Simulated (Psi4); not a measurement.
**CCSD/def2-SVP (core potential) run of C2H3IO (acetyl iodide)**

Aim: the vertical ionisation energy of C2H3IO (acetyl iodide) at CCSD/def2-SVP (core potential), from 2 runs. 

Program for the calculation: Psi4 1.11.

3 further runs of the same task are left out: 3 that didn't finish.

### Step 1. The system as given

The species is C2H3IO (7 atoms), meant as a singlet with charge 0. SMILES: `CC(=O)I`. Geometry: relaxed at PBE0-D4/def2-TZVP.

Bond lengths: C1–C2 1.492 Å, C2–O3 1.175 Å, C2–I4 2.199 Å, C1–H5 1.090 Å, C1–H6 1.091 Å, C1–H7 1.091 Å. Angles: C1–C2–O3 128.0°, C1–C2–I4 111.9°, O3–C2–I4 120.1°, C2–C1–H5 109.4°, C2–C1–H6 109.1°, C2–C1–H7 109.2°, H5–C1–H6 110.8°, H5–C1–H7 110.9°, H6–C1–H7 107.4°.

### Step 2. A single-point energy at CCSD/def2-SVP (core potential)

File c2h3io.json:

```json
{
 "schema_name": "qcschema_input",
 "schema_version": 1,
 "molecule": {
  "schema_name": "qcschema_molecule",
  "schema_version": 2,
  "symbols": ["C", "C", "O", "I", "H", "H", "H"],
  "geometry": [0.52415334, 1.22550629, 0.31424256, -0.05446191, -1.51735559, 0.01889726, 1.0646717, -3.24768332, 0.84703194, -3.45560988, -2.14185338, -2.28503793, 2.21373857, 1.4482861, 1.47256908, 0.79788016, 2.06352424, -1.5497455, -1.09035308, 2.16961346, 1.18204259],
  "molecular_charge": 0,
  "molecular_multiplicity": 1,
  "fix_symmetry": "c1"
 },
 "driver": "energy",
 "model": {
  "method": "ccsd",
  "basis": "def2-SVP"
 },
 "keywords": {
  "puream": true,
  "e_convergence": 1e-09,
  "d_convergence": 1e-08,
  "scf_type": "pk",
  "num_frozen_docc": 7
 }
}
```

Launch:

```
$ psi4 --qcschema c2h3io.json -n 1 --memory 2200MB
```

stdout:

```text
[...]
    !!!  WARNING: ECP capability is in beta. Please check occupations closely.  !!!
[...]
  Running in c1 symmetry.
[...]
  Nuclear repulsion =  172.521789890691878
[...]
  Multiplicity = 1
[...]
  Nalpha       = 24
  Nbeta        = 24
[...]
    Number of basis functions: 83
[...]
   @RHF iter   1:  -448.72523237991891   -3.84024e+00   6.05888e-03 DIIS/ADIIS
[...]
   @RHF iter  14:  -448.87429142322947   -3.29692e-12   5.20811e-09 DIIS
[...]
    Orbital Energies [Eh]
    ---------------------
    Doubly Occupied:
       1A    -20.603578     2A    -11.407756     3A    -11.276723
       4A     -7.734702     5A     -5.590604     6A     -5.579559
       7A     -5.578891     8A     -2.285984     9A     -2.281316
      10A     -2.280609    11A     -2.269362    12A     -2.269353
      13A     -1.446472    14A     -1.050033    15A     -0.909607
      16A     -0.760862    17A     -0.675218    18A     -0.663686
      19A     -0.645798    20A     -0.577726    21A     -0.555217
      22A     -0.405097    23A     -0.376472    24A     -0.373361
[...]
  @RHF Final Energy:  -448.87429142322947
   => Energetics <=
    Nuclear Repulsion Energy =            172.5217898906918776
    One-Electron Energy =               -1067.5961901978864717
    Two-Electron Energy =                 446.2001088839650720
    Total Energy =                       -448.8742914232294652
[...]
 Multipole Moments:
 ------------------------------------------------------------------------------------
     Multipole            Electronic (a.u.)      Nuclear  (a.u.)        Total (a.u.)
 ------------------------------------------------------------------------------------
 L = 1.  Multiply by 2.5417464519 to convert [e a0] to [Debye]
 Dipole X            :        -43.6191455           43.7940680            0.1749225
 Dipole Y            :        -14.0668119           15.2296696            1.1628578
 Dipole Z            :        -29.3205670           29.3973935            0.0768265
 Magnitude           :                                                    1.1784474
[...]
      * MP2 total energy                      = -449.451714134436997
[...]
      * CCSD total energy                     = -449.475970873771132
[...]
```

The result, in JSON:

```text
{
 "driver": "energy",
 "model": {
  "method": "ccsd",
  "basis": "def2-SVP"
 },
 "success": true,
 "return_result": -449.47597087377113,
 "properties": {
  "calcinfo_nbasis": 83,
  "calcinfo_nmo": 83,
  "calcinfo_nalpha": 24,
  "calcinfo_nbeta": 24,
  "calcinfo_natom": 7,
  "nuclear_repulsion_energy": 172.52178989069188,
  "return_energy": -449.47597087377113,
  "scf_one_electron_energy": -1067.5961901978865,
  "scf_two_electron_energy": 446.2001088839651,
  "scf_dipole_moment": [0.17492250555458355, 1.1628577593580722, 0.07682648860087937],
  "scf_total_energy": -448.87429142322947,
  "scf_iterations": 14,
  "mp2_same_spin_correlation_energy": -0.15423438871800998,
  "mp2_opposite_spin_correlation_energy": -0.4231883224920282,
  "mp2_singles_energy": -4.537108639225454e-28,
  "mp2_doubles_energy": -0.5774227112100382,
  "mp2_correlation_energy": -0.5774227112100382,
  "mp2_total_energy": -449.451714134437,
  "ccsd_same_spin_correlation_energy": -0.13795985855170956,
  "ccsd_opposite_spin_correlation_energy": -0.46371959199247503,
  "ccsd_singles_energy": 0.0,
  "ccsd_doubles_energy": -0.6016794505441846,
  "ccsd_correlation_energy": -0.6016794505441847,
  "ccsd_total_energy": -449.47597087377113,
  "ccsd_iterations": 16
 }
}
```

Run time: 38 s. Hardware: 1 thread of AMD EPYC 7B13 (Zen 3), shared host; peak memory 0.47 GiB.

### Step 3. The doublet cation

File input.dat:

```
memory 2200 MB

molecule m {
  1 2
  C      0.277370     0.648510     0.166290
  C     -0.028820    -0.802950     0.010000
  O      0.563400    -1.718600     0.448230
  I     -1.828630    -1.133420    -1.209190
  H      1.171460     0.766400     0.779250
  H      0.422220     1.091970    -0.820090
  H     -0.576990     1.148110     0.625510
  symmetry c1
  no_reorient
  no_com
}

set reference uhf
set puream true
set e_convergence 1e-09
set d_convergence 1e-08
set scf_type pk
set num_frozen_docc 7
set maxiter 100

result, w = energy("ccsd/def2-SVP", return_wfn=True)
print_variables()
```

Launch:

```
$ psi4 input.dat output.dat -n 1
```

output.dat:

```text
[...]
    !!!  WARNING: ECP capability is in beta. Please check occupations closely.  !!!
[...]
  Running in c1 symmetry.
[...]
  Nuclear repulsion =  172.521789795814840
[...]
  Multiplicity = 2
[...]
  Nalpha       = 24
  Nbeta        = 23
[...]
    Number of basis functions: 83
[...]
   @UHF iter   1:  -448.41825260989526   -3.50802e+00   5.45840e-03 ADIIS/DIIS
[...]
   @UHF iter  30:  -448.54133883700297   -1.08002e-12   8.67248e-09 DIIS
[...]
   @S^2 Observed:                7.616444986E-01
[...]
    Orbital Energies [Eh]
    ---------------------
    Alpha Occupied:
       1A    -20.826645     2A    -11.627021     3A    -11.463048
       4A     -8.045626     5A     -5.907474     6A     -5.891529
       7A     -5.881237     8A     -2.599328     9A     -2.596974
      10A     -2.586949    11A     -2.576189    12A     -2.575256
      13A     -1.660817    14A     -1.262892    15A     -1.199241
      16A     -0.969170    17A     -0.885123    18A     -0.871634
      19A     -0.843129    20A     -0.773781    21A     -0.748911
      22A     -0.707650    23A     -0.654438    24A     -0.640674
    Alpha Virtual:
      25A     -0.137842    26A     -0.087690    27A      0.012288
[...]
  @UHF Final Energy:  -448.54133883700297
   => Energetics <=
    Nuclear Repulsion Energy =            172.5217897958148399
    One-Electron Energy =               -1055.4432269762592114
    Two-Electron Energy =                 434.3800983434414320
    Total Energy =                       -448.5413388370029679
  UHF NO Occupations:
  HONO-2 :   22  A 1.9982039
  HONO-1 :   23  A 1.9961555
[...]
 Multipole Moments:
 ------------------------------------------------------------------------------------
     Multipole            Electronic (a.u.)      Nuclear  (a.u.)        Total (a.u.)
 ------------------------------------------------------------------------------------
 L = 1.  Multiply by 2.5417464519 to convert [e a0] to [Debye]
 Dipole X            :         70.8715330          -73.1334593           -2.2619263
 Dipole Y            :         74.9362384          -75.5974732           -0.6612348
 Dipole Z            :         45.7228274          -47.2459877           -1.5231603
 Magnitude           :                                                    2.8059863
[...]
      * MP2 total energy                      = -449.100178080501053
[...]
      * CCSD total energy                     = -449.126376660202027
[...]
```

Run time: 2 min. Hardware: 1 thread of AMD EPYC 7B13 (Zen 3), shared host; peak memory 0.55 GiB.

### Step 4. Outcome

At CCSD/def2-SVP (core potential), 7 core orbitals frozen:

```
                                                                  quantity          value
                                              singlet C2H3IO: total energy  -449.47597 Eh
                       singlet C2H3IO: HOMO energy (Hartree–Fock orbitals)      -10.16 eV
                       singlet C2H3IO: LUMO energy (Hartree–Fock orbitals)        2.62 eV
                     singlet C2H3IO: HOMO–LUMO gap (Hartree–Fock orbitals)       12.78 eV
               singlet C2H3IO: correlation energy (7 core orbitals frozen)     -601.7 mEh
                                             singlet C2H3IO: T1 diagnostic          0.013
                                              doublet cation: total energy  -449.12638 Eh
doublet cation: HOMO energy (Hartree–Fock orbitals) (highest over α and β)      -17.21 eV
 doublet cation: LUMO energy (Hartree–Fock orbitals) (lowest over α and β)       -8.01 eV
               doublet cation: correlation energy (7 core orbitals frozen)     -585.0 mEh
                         doublet cation: ⟨S²⟩ of the reference determinant          0.762
                                             doublet cation: T1 diagnostic          0.033
                        vertical ionisation energy (to the doublet cation)       9.513 eV
```

**Reading.** The vertical ionisation energy comes to 9.51 eV (219 kcal/mol).
